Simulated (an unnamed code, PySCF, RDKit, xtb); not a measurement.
# CH6BFMgSi: from the formula to a structure, part 2 of 3

Task: start from the formula CH6BFMgSi, draw up candidate structures, narrow them down in stages, and characterise the one that lies lowest at 298.15 K.

xtb, the unnamed code and PySCF; isolated molecules.

## 6. Relaxing the best candidates

6 candidates are relaxed at r2SCAN-D4/def2-SVP (chosen among the lowest in one piece). The first, c704b:

Contents of input.yaml:

```yaml
crystal:
  periodic: [false, false, false]
  atoms:
    - symbol: C
      position_ang: [0.634188, 1.017478, -1.187336]
    - symbol: B
      position_ang: [1.656103, 1.418669, -0.165052]
    - symbol: F
      position_ang: [0.018477, -1.949587, 0.881200]
    - symbol: Mg
      position_ang: [0.540741, -0.399031, 0.414820]
    - symbol: Si
      position_ang: [3.472642, 0.647088, -0.226870]
    - symbol: H
      position_ang: [0.887512, 0.395088, -2.044734]
    - symbol: H
      position_ang: [-0.268326, 1.600296, -1.363573]
    - symbol: H
      position_ang: [1.383309, 2.309935, 0.570546]
    - symbol: H
      position_ang: [4.505062, 1.613128, -0.648138]
    - symbol: H
      position_ang: [3.619569, -0.497852, -1.168053]
    - symbol: H
      position_ang: [3.969104, 0.127040, 1.077944]
basis:
  gaussian:
    orbitals: def2-SVP
hamiltonian:
  xc: {name: r2SCAN}
  dispersion: d4
scf:
  lower_state_search: "off"
relax:
  f_tol: 0.003
```

Run with:

```sh
$ dft run input.yaml --threads 2 --pin off --max-ram 4350MiB --events-out events.jsonl --progress --plain --runs-dir runs
```

Output:

```text
Warning: RAYON_NUM_THREADS=2 ignored (pool sized by the plan → 2); use --threads N
The last accepted step is kept in runs//last_step.txt (removed where the run ends without a failure and the disk answers)
Functional definition: r2SCAN
  name "r2SCAN"
  parameter k0 = 0.174
  parameter k1 = 0.065
  parameter a1 = 4.9479
  exchange = r2scan_x(k0 = k0, k1 = k1, a1 = a1)
  correlation = r2scan_c
these checks for a lower state are left out or cut short: stability, starts, cluster_reference, orbital_swaps, neighbouring_geometries, increment
1183 factors; their error is unknown
mean field evaluation 1: about -17829.8346 eV, gradient 6.4e1 eV
mean field evaluation 2: about -17800.8145 eV, gradient 1.3e2 eV
mean field evaluation 4: about -17839.3724 eV, gradient 9.5e0 eV
mean field evaluation 8: about -17839.5987 eV, gradient 2.4e-1 eV
mean field evaluation 16: about -17839.5268 eV, gradient 9.7e-5 eV
mean field -17839.52677843 eV, -655.5905170417 hartree, gradient 9.3e-6 eV, S^2 0.000000; 0 other end points of the search recorded, 0 dependent functions left out
the calculation of the forces begins
reference -17839.52679512 eV, -655.5905176549 hartree; 26, 26 occupied and 82, 82 virtual orbitals, 1183 factors
relax step   1: F+E_penalty+E_count = -17839.58204149 eV  Δ(F+E_penalty+E_count) = +0.000e0 eV  max|allowed force component| = 1.638e0 eV/Å  Δτ_max = 0.0000 Å  (17 SCF iters, accepted)
these checks for a lower state are left out or cut short: stability, starts, cluster_reference, orbital_swaps, neighbouring_geometries, increment
1183 factors; their error is unknown
mean field -17839.78369649 eV, -655.5999586064 hartree, gradient 2.5e-6 eV, S^2 0.000000; 0 other end points of the search recorded, 0 dependent functions left out
the calculation of the forces begins
reference -17839.78371294 eV, -655.5999592109 hartree; 26, 26 occupied and 82, 82 virtual orbitals, 1183 factors
relax step   2: F+E_penalty+E_count = -17839.83895178 eV  Δ(F+E_penalty+E_count) = -2.569e-1 eV  max|allowed force component| = 5.415e-1 eV/Å  Δτ_max = 0.1514 Å  (19 SCF iters, accepted)
these checks for a lower state are left out or cut short: stability, starts, cluster_reference, orbital_swaps, neighbouring_geometries, increment
1183 factors; their error is unknown
mean field evaluation 32: about -17839.8464 eV, gradient 9.9e-5 eV
mean field -17839.84642227 eV, -655.6022637363 hartree, gradient 2.0e-6 eV, S^2 0.000000; 0 other end points of the search recorded, 0 dependent functions left out
the calculation of the forces begins
reference -17839.84643899 eV, -655.6022643507 hartree; 26, 26 occupied and 82, 82 virtual orbitals, 1183 factors
relax step   3: F+E_penalty+E_count = -17839.90129688 eV  Δ(F+E_penalty+E_count) = -6.235e-2 eV  max|allowed force component| = 6.086e-1 eV/Å  Δτ_max = 0.1289 Å  (19 SCF iters, accepted)
[... from here on, the SCF cycles and remarks between the steps are left out ...]
relax step   4: F+E_penalty+E_count = -17839.91843364 eV  Δ(F+E_penalty+E_count) = -1.714e-2 eV  max|allowed force component| = 3.357e-1 eV/Å  Δτ_max = 0.0477 Å  (20 SCF iters, accepted)
relax step   5: F+E_penalty+E_count = -17839.91758448 eV  Δ(F+E_penalty+E_count) = +8.492e-4 eV  max|allowed force component| = 3.352e-1 eV/Å  Δτ_max = 0.0747 Å  (19 SCF iters, rejected (line search))
relax step   6: F+E_penalty+E_count = -17839.92461677 eV  Δ(F+E_penalty+E_count) = -6.183e-3 eV  max|allowed force component| = 1.661e-1 eV/Å  Δτ_max = 0.0374 Å  (20 SCF iters, accepted)
relax step   7: F+E_penalty+E_count = -17839.92712185 eV  Δ(F+E_penalty+E_count) = -2.505e-3 eV  max|allowed force component| = 3.919e-2 eV/Å  Δτ_max = 0.0339 Å  (21 SCF iters, accepted)
relax step   8: F+E_penalty+E_count = -17839.92747666 eV  Δ(F+E_penalty+E_count) = -3.548e-4 eV  max|allowed force component| = 1.882e-2 eV/Å  Δτ_max = 0.0126 Å  (22 SCF iters, accepted)
relax step   9: F+E_penalty+E_count = -17839.92780925 eV  Δ(F+E_penalty+E_count) = -3.326e-4 eV  max|allowed force component| = 1.803e-2 eV/Å  Δτ_max = 0.0198 Å  (21 SCF iters, accepted)
relax step  10: F+E_penalty+E_count = -17839.92983944 eV  Δ(F+E_penalty+E_count) = -2.030e-3 eV  max|allowed force component| = 1.373e-1 eV/Å  Δτ_max = 0.1956 Å  (19 SCF iters, accepted)
relax step  11: F+E_penalty+E_count = -17839.93365789 eV  Δ(F+E_penalty+E_count) = -3.818e-3 eV  max|allowed force component| = 1.986e-1 eV/Å  Δτ_max = 0.1010 Å  (19 SCF iters, accepted)
relax step  12: F+E_penalty+E_count = -17839.94625460 eV  Δ(F+E_penalty+E_count) = -1.260e-2 eV  max|allowed force component| = 3.080e-1 eV/Å  Δτ_max = 0.1938 Å  (19 SCF iters, accepted)
relax step  13: F+E_penalty+E_count = -17839.97149991 eV  Δ(F+E_penalty+E_count) = -2.525e-2 eV  max|allowed force component| = 3.639e-1 eV/Å  Δτ_max = 0.1944 Å  (19 SCF iters, accepted)
relax step  14: F+E_penalty+E_count = -17839.99831285 eV  Δ(F+E_penalty+E_count) = -2.681e-2 eV  max|allowed force component| = 3.330e-1 eV/Å  Δτ_max = 0.1927 Å  (18 SCF iters, accepted)
relax step  15: F+E_penalty+E_count = -17840.01092743 eV  Δ(F+E_penalty+E_count) = -1.261e-2 eV  max|allowed force component| = 3.218e-1 eV/Å  Δτ_max = 0.1773 Å  (19 SCF iters, accepted)
relax step  16: F+E_penalty+E_count = -17840.01888508 eV  Δ(F+E_penalty+E_count) = -7.958e-3 eV  max|allowed force component| = 1.616e-1 eV/Å  Δτ_max = 0.1846 Å  (19 SCF iters, accepted)
relax step  17: F+E_penalty+E_count = -17840.01467201 eV  Δ(F+E_penalty+E_count) = +4.213e-3 eV  max|allowed force component| = 2.531e-1 eV/Å  Δτ_max = 0.0809 Å  (19 SCF iters, rejected (line search))
relax step  18: F+E_penalty+E_count = -17840.02562794 eV  Δ(F+E_penalty+E_count) = -6.743e-3 eV  max|allowed force component| = 8.603e-2 eV/Å  Δτ_max = 0.0394 Å  (20 SCF iters, accepted)
relax step  19: F+E_penalty+E_count = -17840.02705268 eV  Δ(F+E_penalty+E_count) = -1.425e-3 eV  max|allowed force component| = 5.243e-2 eV/Å  Δτ_max = 0.0444 Å  (20 SCF iters, accepted)
relax step  20: F+E_penalty+E_count = -17840.02750901 eV  Δ(F+E_penalty+E_count) = -4.563e-4 eV  max|allowed force component| = 2.234e-2 eV/Å  Δτ_max = 0.0142 Å  (22 SCF iters, accepted)
relax step  21: F+E_penalty+E_count = -17840.02740274 eV  Δ(F+E_penalty+E_count) = +1.063e-4 eV  max|allowed force component| = 4.388e-2 eV/Å  Δτ_max = 0.0186 Å  (21 SCF iters, rejected (line search))
relax step  22: F+E_penalty+E_count = -17840.02771290 eV  Δ(F+E_penalty+E_count) = -2.039e-4 eV  max|allowed force component| = 7.876e-3 eV/Å  Δτ_max = 0.0091 Å  (13 SCF iters, accepted)
relax step  23: F+E_penalty+E_count = -17840.02789153 eV  Δ(F+E_penalty+E_count) = -1.786e-4 eV  max|allowed force component| = 1.065e-2 eV/Å  Δτ_max = 0.0199 Å  (21 SCF iters, accepted)
relax step  24: F+E_penalty+E_count = -17840.02795045 eV  Δ(F+E_penalty+E_count) = -5.892e-5 eV  max|allowed force component| = 7.461e-3 eV/Å  Δτ_max = 0.0122 Å  (22 SCF iters, accepted)
relax step  25: F+E_penalty+E_count = -17840.02797798 eV  Δ(F+E_penalty+E_count) = -2.753e-5 eV  max|allowed force component| = 3.266e-3 eV/Å  Δτ_max = 0.0093 Å  (13 SCF iters, accepted)
these checks for a lower state are left out or cut short: stability, starts, cluster_reference, orbital_swaps, neighbouring_geometries, increment
1183 factors; their error is unknown
mean field evaluation 192: about -17839.9720 eV, gradient 1.7e-6 eV
mean field -17839.97198403 eV, -655.6068780458 hartree, gradient 1.7e-6 eV, S^2 0.000000; 0 other end points of the search recorded, 0 dependent functions left out
the calculation of the forces begins
reference -17839.97200005 eV, -655.6068786345 hartree; 26, 26 occupied and 82, 82 virtual orbitals, 1183 factors
relax step  26: F+E_penalty+E_count = -17840.02798301 eV  Δ(F+E_penalty+E_count) = -5.039e-6 eV  max|allowed force component| = 1.547e-3 eV/Å  Δτ_max = 0.0019 Å  (13 SCF iters, accepted)
Total energy: -17840.02799903 eV, -655.6089365592 hartree
Atom 0 at     0.666907     1.225262    -1.161205 Å, force     0.000991     0.001547    -0.000099 eV/Å
Atom 1 at     1.623966     1.683810    -0.127081 Å, force    -0.000717    -0.000243    -0.001266 eV/Å
Atom 2 at     0.325406    -2.278255     0.455550 Å, force     0.000154     0.000432    -0.000206 eV/Å
Atom 3 at     0.860461    -0.681676    -0.076388 Å, force     0.000172    -0.001419     0.000105 eV/Å
Atom 4 at     3.409988     0.705943    -0.067517 Å, force    -0.000293    -0.000079     0.001068 eV/Å
Atom 5 at     0.984818     0.625461    -2.041591 Å, force    -0.000421     0.000805     0.001162 eV/Å
Atom 6 at    -0.329814     1.665766    -1.301921 Å, force     0.000084    -0.001113     0.000003 eV/Å
Atom 7 at     1.317890     2.488427     0.725183 Å, force     0.000296     0.000608    -0.000051 eV/Å
Atom 8 at     4.318860     0.926498    -1.233847 Å, force     0.000059     0.000099    -0.000621 eV/Å
Atom 9 at     3.031673    -0.786362    -0.224145 Å, force     0.000104    -0.000527     0.000139 eV/Å
Atom 10 at     4.208226     0.707378     1.193715 Å, force    -0.000428    -0.000111    -0.000233 eV/Å
Dipole moment:     0.168181     0.344935    -0.237379 e Å
Checks for a lower state left out: stability, starts, cluster_reference, orbital_swaps, neighbouring_geometries, increment
```

Run time: 80 s. Hardware: 2 threads of Arm Neoverse V1, shared host; peak memory 0.18 GiB.

Energy change by step (eV): 0.0000, -0.2569, -0.3193, -0.3364, -0.3355, -0.3426, -0.3451, -0.3454, -0.3458, -0.3478, -0.3516, -0.3642, -0.3895, -0.4163, -0.4289, -0.4368, -0.4326, -0.4436, -0.4450, -0.4455, -0.4454, -0.4457, -0.4459, -0.4459, -0.4459, -0.4459.

After the run. Bond lengths: C1–B2 1.482 Å, C1–Mg4 2.202 Å, F3–Mg4 1.766 Å, B2–Si5 2.037 Å, C1–H6 1.112 Å, C1–H7 1.099 Å, B2–H8 1.211 Å, Si5–H9 1.495 Å, Si5–H10 1.547 Å, Si5–H11 1.493 Å. Some angles: C1–B2–Si5 116.0°, B2–C1–Mg4 82.4°, C1–Mg4–F3 154.8°, C1–B2–H8 122.2°, Si5–B2–H8 121.3°, B2–C1–H6 122.3°, B2–C1–H7 123.5°, Mg4–C1–H6 84.1°, Mg4–C1–H7 119.3°, B2–Si5–H9 116.1°.

## 7. After refinement

```
label     spin  r2SCAN-D4/def2-SVP (kcal/mol)  r2SCAN-D4/def2-SVP, relaxed (kcal/mol)  time                                               note
c410a  singlet                            0.5                                     0.0  62 s        rearranged to [F][Mg]1[BH2]2[CH2][SiH2]21 ‡
c389a  singlet                            1.2                                     4.4  60 s  rearranged to [F][Mg]123[H][SiH2][CH]1[BH]2[H]3 ‡
c704b  singlet                            0.0                                     8.6  80 s        rearranged to [F][Mg]1[H][SiH2][BH][CH2]1 ‡
c059a  singlet                            0.0                                     9.1  53 s                                                   
c579b  singlet                            0.3                                    11.1  45 s                                                   
c572a  singlet                            1.7                                    12.2  46 s         rearranged to [BH]1[F][MgH]2[SiH3][CH]12 ‡
```

‡ marks the bonded skeleton alone, with all bonds drawn single: no Lewis structure was assigned that passes a check against the bond lengths.

c410a: Bond lengths: C1–B2 1.562 Å, B2–Mg4 2.256 Å, F3–Mg4 1.766 Å, C1–Si5 1.901 Å, Mg4–Si5 2.710 Å, B2–H6 1.230 Å, B2–H7 1.230 Å, C1–H8 1.096 Å, C1–H9 1.096 Å, Si5–H10 1.489 Å, Si5–H11 1.489 Å. Some angles: C1–B2–Mg4 135.1°, B2–C1–Si5 75.9°, B2–Mg4–F3 151.9°, B2–Mg4–Si5 50.2°, F3–Mg4–Si5 157.9°, C1–Si5–Mg4 98.8°, C1–B2–H6 121.6°, C1–B2–H7 121.6°, Mg4–B2–H6 73.8°, Mg4–B2–H7 73.6°.

c389a: Bond lengths: C1–B2 1.485 Å, C1–Mg4 2.242 Å, B2–Mg4 2.335 Å, F3–Mg4 1.765 Å, C1–Si5 1.858 Å, B2–H6 1.206 Å, B2–H7 1.256 Å, C1–H8 1.100 Å, Si5–H9 1.492 Å, Si5–H10 1.538 Å, Si5–H11 1.492 Å. Some angles: C1–B2–Mg4 67.7°, B2–C1–Mg4 74.5°, B2–C1–Si5 121.7°, Mg4–C1–Si5 84.2°, C1–Mg4–B2 37.8°, C1–Mg4–F3 163.0°, B2–Mg4–F3 151.7°, C1–B2–H6 127.1°, C1–B2–H7 117.4°, Mg4–B2–H6 134.6°.

c704b: Bond lengths: C1–B2 1.482 Å, C1–Mg4 2.202 Å, F3–Mg4 1.766 Å, B2–Si5 2.037 Å, C1–H6 1.112 Å, C1–H7 1.099 Å, B2–H8 1.211 Å, Si5–H9 1.495 Å, Si5–H10 1.547 Å, Si5–H11 1.493 Å. Some angles: C1–B2–Si5 116.0°, B2–C1–Mg4 82.4°, C1–Mg4–F3 154.8°, C1–B2–H8 122.2°, Si5–B2–H8 121.3°, B2–C1–H6 122.3°, B2–C1–H7 123.5°, Mg4–C1–H6 84.1°, Mg4–C1–H7 119.3°, B2–Si5–H9 116.1°.

c059a: Bond lengths: C1–B2 1.490 Å, C1–Mg4 2.350 Å, F3–Mg4 2.034 Å, C1–Si5 1.822 Å, F3–Si5 1.735 Å, B2–H6 1.242 Å, B2–H7 1.209 Å, C1–H8 1.100 Å, Mg4–H9 1.696 Å, Si5–H10 1.486 Å, Si5–H11 1.488 Å. Some angles: B2–C1–Mg4 76.1°, B2–C1–Si5 119.9°, Mg4–C1–Si5 85.7°, C1–Mg4–F3 76.2°, Mg4–F3–Si5 98.5°, C1–Si5–F3 99.5°, C1–B2–H6 118.1°, C1–B2–H7 125.4°, B2–C1–H8 119.1°, Mg4–C1–H8 127.1°.

## 8. Are they minima? Harmonic frequencies

The lowest few in one piece go on as finalists (c059a, c579b, c572a drop out). Harmonic vibrations at r2SCAN-D4/def2-SVP test each finalist and give the zero-point energy and the thermal terms. The first, c410a:

Contents of input.yaml:

```yaml
crystal:
  periodic: [false, false, false]
  atoms:
    - {symbol: C, position_ang: [-0.503770, 0.698786, -0.176460]}
    - {symbol: B, position_ang: [0.340900, -0.349994, 0.615404]}
    - {symbol: F, position_ang: [3.511459, -2.625104, 0.707941]}
    - {symbol: Mg, position_ang: [2.260754, -1.471569, 0.234847]}
    - {symbol: Si, position_ang: [0.973684, 0.339336, -1.316639]}
    - {symbol: H, position_ang: [1.117962, -0.011560, 1.506247]}
    - {symbol: H, position_ang: [0.051223, -1.545161, 0.612247]}
    - {symbol: H, position_ang: [-0.526015, 1.727984, 0.199807]}
    - {symbol: H, position_ang: [-1.465157, 0.374453, -0.590966]}
    - {symbol: H, position_ang: [0.589732, -0.341494, -2.584209]}
    - {symbol: H, position_ang: [1.877196, 1.508846, -1.499264]}
basis:
  gaussian:
    orbitals: def2-SVP
hamiltonian:
  xc: {name: r2SCAN}
  dispersion: d4
scf:
  lower_state_search: off
phonons: {}
```

Run with:

```sh
$ dft run input.yaml --threads 2 --pin off --max-ram 4350MiB --events-out events.jsonl --progress --plain --runs-dir runs
```

Output, cut to the lines that bear on the results:

```text
Warning: RAYON_NUM_THREADS=2 ignored (pool sized by the plan → 2); use --threads N
[... 2 set-up lines as earlier in the session ...]
[...]
1183 factors; their error is unknown
[...]
mean field -17840.34786836 eV, -655.6206915401 hartree, gradient 3.0e-6 eV, S^2 0.000000; 0 other end points of the search recorded, 0 dependent functions left out
[...]
reference -17840.34788411 eV, -655.6206921188 hartree; 26, 26 occupied and 82, 82 virtual orbitals, 1183 factors
[...]
Atom 10 at     1.877196     1.508846    -1.499264 Å, force     0.000303    -0.000814    -0.000317 eV/Å
Dipole moment:    -0.340274     0.365063    -0.217294 e Å
Vibrations: 99.03 112.09 156.96 206.83 308.48 376.56 414.49 506.23 543.03 633.91 658.57 763.30 777.73 857.36 879.93 900.22 934.35 1016.70 1053.42 1199.55 1383.88 2226.77 2250.32 2408.47 2463.97 3120.14 3211.61 cm⁻¹, zero-point energy 1.826528 eV
Checks for a lower state left out: stability, starts, cluster_reference, orbital_swaps, neighbouring_geometries, increment
```

Run time: 2.7 min. Hardware: 2 threads of Arm Neoverse V1, shared host; peak memory 0.15 GiB.

## 9. Thermal terms of the finalists

At 298.15 K and 1 atm, ideal gas, rigid rotor and harmonic oscillator:

```
label                               SMILES     spin  point group  lowest mode (cm⁻¹)  zero-point (kcal/mol)  G − E (kcal/mol)
c410a        [F][Mg]1[BH2]2[CH2][SiH2]21 ‡  singlet           Cs                  99                   42.1              22.1
c389a  [F][Mg]123[H][SiH2][CH]1[BH]2[H]3 ‡  singlet           C1                 100                   40.7              20.3
c704b        [F][Mg]1[H][SiH2][BH][CH2]1 ‡  singlet           C1                  96                   40.8              19.9
```

Chiral structures get −RT ln 2 for their mirror image.

‡ marks the bonded skeleton alone, with all bonds drawn single: no Lewis structure was assigned that passes a check against the bond lengths.

## 10. Energies at the top level

Each finalist gets a single point at CCSD(T)/def2-SVP + MP2/def2-TZVPP - MP2/def2-SVP.

c410a, CCSD(T)/def2-SVP:

input.yaml: that of step 8 with these lines changed.

```diff
@@ -15,9 +15,3 @@
 basis:
-  gaussian:
-    orbitals: def2-SVP
-hamiltonian:
-  xc: {name: r2SCAN}
-  dispersion: d4
-scf:
-  lower_state_search: off
-phonons: {}
+  gaussian: {orbitals: def2-SVP}
+correlation: {method: ccsd_t, frozen_orbitals: {F: 1, C: 1, Si: 5, B: 1, Mg: 1, H: 0}}
```

Run with:

```sh
$ dft run input.yaml --threads 2 --pin off --max-ram 4350MiB --events-out events.jsonl --progress --plain --runs-dir runs
```

Output, cut to the lines that bear on the results:

```text
Warning: RAYON_NUM_THREADS=2 ignored (pool sized by the plan → 2); use --threads N
Functional definition: HF
  name "HF"
[...]
1042 factors; integrals over basis functions are off by at most 1.2e-3 eV
[...]
mean field -17790.31510730 eV, -653.7820214847 hartree, gradient 2.3e-6 eV, S^2 0.000000; 0 other end points of the search recorded, 0 dependent functions left out
9 core orbitals not correlated: weight in the atoms' cores, before any rotation towards them, 1.000 or more for the frozen orbitals, at most 0.000 for the correlated occupied ones
reference -17790.31510730 eV, -653.7820214847 hartree; 17, 17 occupied and 82, 82 virtual orbitals, 1042 factors
second order -15.70564011 eV of doubles, -0.00000000 eV of singles
cycle   1  -16.43035366 eV  change   -7.2e-1 eV  update   1.1e-1
[...]
cycle  10  -16.99155649 eV  change   -1.7e-5 eV  update   1.5e-5
perturbative correction -0.47715384 eV, -0.0175350803 hartree
Total energy: -17807.78381763 eV, -654.4239847487 hartree
```

Wall time 13 s (2 threads of Arm Neoverse V1, shared host); peak memory 0.54 GiB.

## 11. c410a at MP2/def2-TZVPP

input.yaml: that of step 10 with these lines changed.

```diff
@@ -15,3 +15,3 @@
 basis:
-  gaussian: {orbitals: def2-SVP}
-correlation: {method: ccsd_t, frozen_orbitals: {F: 1, C: 1, Si: 5, B: 1, Mg: 1, H: 0}}
+  gaussian: {orbitals: def2-TZVPP}
+correlation: {method: mp2, frozen_orbitals: {F: 1, C: 1, Si: 5, B: 1, Mg: 1, H: 0}}
```

Run with:

```sh
$ dft run input.yaml --threads 2 --pin off --max-ram 4350MiB --events-out events.jsonl --progress --plain --runs-dir runs
```

Output, cut to the lines that bear on the results:

```text
Warning: RAYON_NUM_THREADS=2 ignored (pool sized by the plan → 2); use --threads N
[... 2 set-up lines as earlier in the session ...]
[...]
1552 factors; integrals over basis functions are off by at most 1.2e-3 eV
[...]
mean field -17800.39302141 eV, -654.1523779972 hartree, gradient 2.9e-6 eV, S^2 0.000000; 0 other end points of the search recorded, 0 dependent functions left out
9 core orbitals not correlated: weight in the atoms' cores, before any rotation towards them, 1.000 or more for the frozen orbitals, at most 0.000 for the correlated occupied ones
reference -17800.39302141 eV, -654.1523779972 hartree; 17, 17 occupied and 225, 225 virtual orbitals, 1552 factors
second order -23.95626628 eV of doubles, -0.00000000 eV of singles
Total energy: -17824.34928769 eV, -655.0327545447 hartree
```

It took 6.3 s on 2 threads of Arm Neoverse V1, shared host; peak memory 0.62 GiB.

## 12. c389a at CCSD(T)/def2-SVP

Contents of input.yaml:

```yaml
crystal:
  periodic: [false, false, false]
  atoms:
    - {symbol: C, position_ang: [0.221985, 0.634443, 0.470514]}
    - {symbol: B, position_ang: [-0.150855, 1.463409, 1.644943]}
    - {symbol: F, position_ang: [0.585204, -2.045581, 3.368165]}
    - {symbol: Mg, position_ang: [0.173281, -0.778958, 2.209888]}
    - {symbol: Si, position_ang: [-0.972115, -0.564176, -0.296274]}
    - {symbol: H, position_ang: [0.350715, 2.505025, 1.989763]}
    - {symbol: H, position_ang: [-0.959137, 0.968358, 2.469701]}
    - {symbol: H, position_ang: [1.002447, 1.017528, -0.202888]}
    - {symbol: H, position_ang: [-2.209023, 0.002185, -0.908615]}
    - {symbol: H, position_ang: [-1.463053, -1.395760, 0.900753]}
    - {symbol: H, position_ang: [-0.362946, -1.548413, -1.237110]}
basis:
  gaussian: {orbitals: def2-SVP}
correlation: {method: ccsd_t, frozen_orbitals: {F: 1, C: 1, Si: 5, B: 1, Mg: 1, H: 0}}
```

Run with:

```sh
$ dft run input.yaml --threads 2 --pin off --max-ram 4350MiB --events-out events.jsonl --progress --plain --runs-dir runs
```

Output, cut to the lines that bear on the results:

```text
Warning: RAYON_NUM_THREADS=2 ignored (pool sized by the plan → 2); use --threads N
[... 2 set-up lines as earlier in the session ...]
[...]
1041 factors; integrals over basis functions are off by at most 1.1e-3 eV
[...]
mean field -17790.58030828 eV, -653.7917674410 hartree, gradient 1.4e-6 eV, S^2 0.000000; 0 other end points of the search recorded, 0 dependent functions left out
9 core orbitals not correlated: weight in the atoms' cores, before any rotation towards them, 1.000 or more for the frozen orbitals, at most 0.000 for the correlated occupied ones
reference -17790.58030828 eV, -653.7917674410 hartree; 17, 17 occupied and 82, 82 virtual orbitals, 1041 factors
second order -15.42566843 eV of doubles, -0.00000000 eV of singles
cycle   1  -16.16179824 eV  change   -7.4e-1 eV  update   1.1e-1
[...]
cycle  10  -16.74347426 eV  change   -2.6e-5 eV  update   2.4e-5
perturbative correction -0.45417983 eV, -0.0166908010 hartree
Total energy: -17807.77796237 eV, -654.4237695718 hartree
```

Wall time 13 s (2 threads of Arm Neoverse V1, shared host); peak memory 0.54 GiB.

(Continued in part 3 of 3.)
